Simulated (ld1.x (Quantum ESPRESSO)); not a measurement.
# A PAW potential for hydrogen, from input to tests

Task: generate the file, and judge it by its errors in other configurations, its logarithmic derivatives, its ghosts and its cutoff.

The numbers are computed with ld1.x (Quantum ESPRESSO) 7.5 (PBEsol, scalar-relativistic, spin-unpolarised reference atom).

## Step 1: Starting point

Typed settings, in words:

| Property | Result |
| --- | --- |
| element | hydrogen (H, Z = 1) |
| type | PAW |
| frozen core | none |
| valence charge | 1 |
| reference configuration | 1s1 |
| partial waves | 1s (bound): rcut 0.50, rcutus 0.65 bohr; 1s channel at 3.7 Ry: rcut 0.50, rcutus 0.65 bohr; 2p channel at 0.15 Ry: rcut 0.50, rcutus 0.55 bohr; 2p channel at 2.3 Ry: rcut 0.50, rcutus 0.55 bohr |
| local potential | all-electron potential smoothed inside 0.40 bohr (lloc = -2) |
| core correction | not asked for |
| augmentation charge | PSQ, inside the norm-conserving radii |

The nodes and maxima of the atom's own shells, from an earlier all-electron run, set the scale for the radii.

All-electron outer shells of the reference configuration (PBEsol, scalar-relativistic, ld1.x):

| shell | level (eV) | outermost node (bohr) | outermost maximum (bohr) |
| --- | --- | --- | --- |
| 1s | -6.33 | – | 1.05 |

## Step 2: Generation

File H.in:

```
 &input
   title='H', zed=1., rel=1, dft='PBESOL', iswitch=3,
   config='1s1 2p-2',
   nld=2, rlderiv=0.70, eminld=-2.0, emaxld=5.0, deld=0.02
 /
 &inputp
   pseudotype=3, lpaw=.true., tm=.true., lloc=-2, rcloc=0.40,
   nlcc=.false.,
   which_augfun='PSQ', rmatch_augfun_nc=.true.,
   file_pseudopw='H.UPF', file_wfcaegen='ae.wfc', file_wfcncgen='nc.wfc', file_beta='beta', file_chi='chi', file_wfcusgen='us.wfc'
 /
4
1S  1  0   1.00   0.00  0.50  0.65  0.0
1S  1  0   0.00   3.70  0.50  0.65  0.0
2P  2  1  -2.00   0.15  0.50  0.55  0.0
2P  2  1  -2.00   2.30  0.50  0.55  0.0
 &test
   configts(1)='1s1'
 /
```

Started as:

```
$ ld1.x < H.in > H.out
```

The output, H.out (without the banner and most projector matrices):

```text
     Program LD1 v.7.5
     --------------------------- All-electron run ----------------------------

     H
     scalar relativistic calculation

     atomic number is  1.00
     dft =PBESOL   lsd =0 sic =0 latt =0  beta=0.20 tr2=1.0E-14
     Exchange-correlation= PBESOL
                           (   1   4  10   8   0   0   0)
     mesh = 929 r(mesh) =  99.48432 a.u. xmin = -7.00 dx = 0.01250
     1 Ry =  13.60569312 eV, c = 137.03599908

     n l     nl                  e(Ry)          e(Ha)          e(eV)
     1 0     1S 1( 1.00)        -0.4654        -0.2327        -6.3320

     final scf error:  8.6E-15 reached in  12 iterations

     Etot =      -0.900064 Ry,      -0.450032 Ha,     -12.246000 eV

     Ekin =       0.871458 Ry,       0.435729 Ha,      11.856796 eV
     Encl =      -1.865461 Ry,      -0.932731 Ha,     -25.380892 eV
     Eh   =       0.573310 Ry,       0.286655 Ha,       7.800273 eV
     Exc  =      -0.479371 Ry,      -0.239686 Ha,      -6.522177 eV

     normalization and overlap integrals

     s(1S/1S) =  1.000000  <r> =   1.6518  <r2> =    3.7265  r(max) =   1.0513

     ------------------------ End of All-electron run ------------------------

     --------------------- Generating PAW atomic setup --------------------

      Generating local potential from pseudized AE potential:
      Matching radius rcloc =   0.4000
      Enforcing V''(0)=0 (lloc=-2)

      Local pseudo, rcloc= 0.397 Estimated cut-off energy=   180.04 Ry

      Computing core charge for PAW:
      Integrated core pseudo-charge :   0.00
      Wfc-us  1S rcutus= 0.654  Estimated cut-off energy=   100.54 Ry
      Wfc-us  1S rcutus= 0.654  Estimated cut-off energy=   110.34 Ry
      Wfc-us  2P rcutus= 0.549  Estimated cut-off energy=   224.08 Ry
      Wfc-us  2P rcutus= 0.549  Estimated cut-off energy=   226.06 Ry

     Required augmentation: PSQ   radius:    0.650000

     Q pseudized with Bessel functions
     Expected ecutrho=    1127.0094 due to l1=  1   l2=  1

     Estimated PAW energy =   -0.899995 Ryd

     The PAW screened D coefficients
    -0.06438    -0.10095     0.00000     0.00000
    -0.10095    -0.15276     0.00000     0.00000
     0.00000     0.00000    -0.02368    -0.02542
     0.00000     0.00000    -0.02542    -0.02722

     The PAW descreened D coefficients (US)
    -0.05447    -0.08233     0.00000     0.00000
    -0.08233    -0.11864     0.00000     0.00000
     0.00000     0.00000    -0.02611    -0.02782
     0.00000     0.00000    -0.02782    -0.02959

     ------------------- End of pseudopotential generation -------------------

     [... the all-electron block is printed once more ...]


     Computing logarithmic derivative in   0.70031
     Computing logarithmic derivative in   0.70031
     Computing the partial wave expansion
     R is outside the sphere for l=    0 j= 0.00
     R is outside the sphere for l=    0 j= 0.00
     R is outside the sphere for l=    1 j= 0.00
     R is outside the sphere for l=    1 j= 0.00

     ---------------------- Testing the pseudopotential ----------------------

     H
     scalar relativistic calculation

     atomic number is  1.00   valence charge is  1.00
     dft = SLA  PW   PSX  PSC   lsd =0 sic =0 latt =0  beta=0.20 tr2=1.0E-14
     mesh = 929 r(mesh) =  99.48432 xmin = -7.00 dx = 0.01250

     n l     nl             e AE (Ry)        e PS (Ry)    De AE-PS (Ry)
     1 0     1S   1( 1.00)       -0.46539       -0.46540        0.00000

     eps = 5.0E-16  iter =  3

     Etot =      -0.900064 Ry,      -0.450032 Ha,     -12.246000 eV
     Etotps =    -0.900001 Ry,      -0.450000 Ha,     -12.245133 eV

     Ekin =       0.871526 Ry,       0.435763 Ha,      11.857711 eV
     Encl =      -1.865465 Ry,      -0.932733 Ha,     -25.380946 eV
     Ehrt =       0.573311 Ry,       0.286656 Ha,       7.800295 eV
     Ecxc =      -0.479372 Ry,      -0.239686 Ha,      -6.522193 eV

     ---------------------- End of pseudopotential test ----------------------
```

Wall time 0.34 s (1 thread of Neoverse-V2, shared host). This counts the later configuration tests of the new file too.

All-electron and pseudo partial waves u(r) = r·R(r), from the program's wave files:

```tsv
r (bohr)	1s AE	1s PS
0.032	0.0583	0.0503
0.065	0.1145	0.1017
0.098	0.1670	0.1521
0.130	0.2145	0.1994
0.162	0.2589	0.2449
0.195	0.3014	0.2895
0.228	0.3409	0.3315
0.260	0.3765	0.3695
0.292	0.4094	0.4048
0.325	0.4409	0.4382
0.358	0.4699	0.4687
0.390	0.4958	0.4956
0.422	0.5196	0.5200
0.455	0.5421	0.5428
0.488	0.5626	0.5633
0.520	0.5808	0.5813
0.552	0.5973	0.5976
0.585	0.6127	0.6128
0.618	0.6265	0.6265
0.650	0.6385	0.6385
0.682	0.6492	0.6492
0.715	0.6590	0.6590
0.748	0.6675	0.6675
0.780	0.6747	0.6747
0.812	0.6809	0.6809
0.845	0.6862	0.6862
```

## Step 3: Configuration tests

File H.test.in:

```
 &input
   title='H', zed=1., rel=1, dft='PBESOL', iswitch=2,
   config='1s1 2p-2'
 /
 &test
   file_pseudo='H.UPF', nconf=2,
   configts(1)='1s1',
   configts(2)='1s0.5'
 /
```

Started as:

```
$ ld1.x < H.test.in > H.test.out
```

H.test.out, the pseudopotential blocks, shortened:

```text
     ---------------------- Testing the pseudopotential ----------------------

     H
     scalar relativistic calculation

     atomic number is  1.00   valence charge is  1.00
     dft =SLA  PW   PSX  PSC   lsd =0 sic =0 latt =0  beta=0.20 tr2=1.0E-14
     mesh = 929 r(mesh) =  99.48432 xmin = -7.00 dx = 0.01250

     n l     nl             e AE (Ry)        e PS (Ry)    De AE-PS (Ry)
     1 0     1S   1( 1.00)       -0.46539       -0.46540        0.00000

     eps = 5.6E-16  iter =  3

     Etot =      -0.900064 Ry,      -0.450032 Ha,     -12.246000 eV
     Etotps =    -0.900001 Ry,      -0.450000 Ha,     -12.245133 eV

     Ekin =       0.871526 Ry,       0.435763 Ha,      11.857711 eV
     Encl =      -1.865465 Ry,      -0.932733 Ha,     -25.380946 eV
     Ehrt =       0.573311 Ry,       0.286656 Ha,       7.800295 eV
     Ecxc =      -0.479372 Ry,      -0.239686 Ha,      -6.522193 eV

     ---------------------- End of pseudopotential test ----------------------

     ---------------------- Testing the pseudopotential ----------------------

     H
     [...]
     n l     nl             e AE (Ry)        e PS (Ry)    De AE-PS (Ry)
     1 0     1S   1( 0.50)       -0.91309       -0.91306       -0.00003

     eps = 3.6E-15  iter =  4

     Etot =      -0.557674 Ry,      -0.278837 Ha,      -7.587536 eV
     Etotps =    -0.557606 Ry,      -0.278803 Ha,      -7.586617 eV
     dEtot_ae =       0.342391 Ry
     dEtot_ps =       0.342395 Ry,   Delta E=      -0.000004 Ry

     [...]
     ---------------------- End of pseudopotential test ----------------------
```

The tests as a table, with energies relative to 1s1.

```tsv
valence configuration	charge	ΔE all-electron (eV)	error AE − PS (meV)
1s0.5	+0.5	4.658	-0.1
```

## Step 4: Logarithmic derivatives

Taken from the files of the generation run. The phase is arctan(r·u′/u) with u = r·R, unwrapped, with energies in Ry. A pole is an energy at which the radial function vanishes at the test radius. The pseudo phase is shifted by a multiple of π to meet the all-electron one at the reference energy. Levels narrower than the energy grid can be missing from the poles. The last column is the largest difference on the grid between −1 and +1 Ry.

| channel | radius (bohr) | reference (Ry) | poles AE | poles PS | window around the reference with phases within 0.05 rad (Ry) | largest difference near zero (rad) |
| --- | --- | --- | --- | --- | --- | --- |
| s | 0.70 | -0.47 | none | none | the whole range | 0.000 |
| p | 0.70 | 0.15 | none | none | the whole range | 0.000 |

Phases (rad) along the scan:

```tsv
E (Ry)	s AE	s PS	p AE	p PS
-2.00	0.583	0.583	1.089	1.089
-1.52	0.509	0.509	1.078	1.078
-1.04	0.425	0.425	1.067	1.067
-0.56	0.330	0.330	1.055	1.055
-0.08	0.223	0.223	1.042	1.042
0.40	0.104	0.104	1.028	1.028
0.88	-0.025	-0.025	1.014	1.014
1.36	-0.161	-0.161	0.998	0.998
1.84	-0.298	-0.298	0.981	0.981
2.32	-0.433	-0.433	0.964	0.964
2.80	-0.561	-0.561	0.945	0.945
3.28	-0.679	-0.679	0.924	0.924
3.76	-0.785	-0.785	0.902	0.902
4.24	-0.880	-0.880	0.878	0.878
4.72	-0.963	-0.963	0.852	0.852
```

## Step 5: Results

```
                                                quantity                value
                                                 cutoffs       not determined
                                            bound ghosts       not determined
                            largest test error (AE − PS)  -0.1 meV, for 1s0.5
largest phase difference near zero energy, channels read            0.000 rad
               density cutoff estimated by the generator              1127 Ry
```

What this shows: By total energies transferability is very good: the largest error is 0.1 meV on 4.7 eV, for 1s0.5. Ghosts could not be judged. Near zero energy the phases of the channels with partial waves agree within 0.001 rad. These are tests on the free atom; a crystal test is still owed.
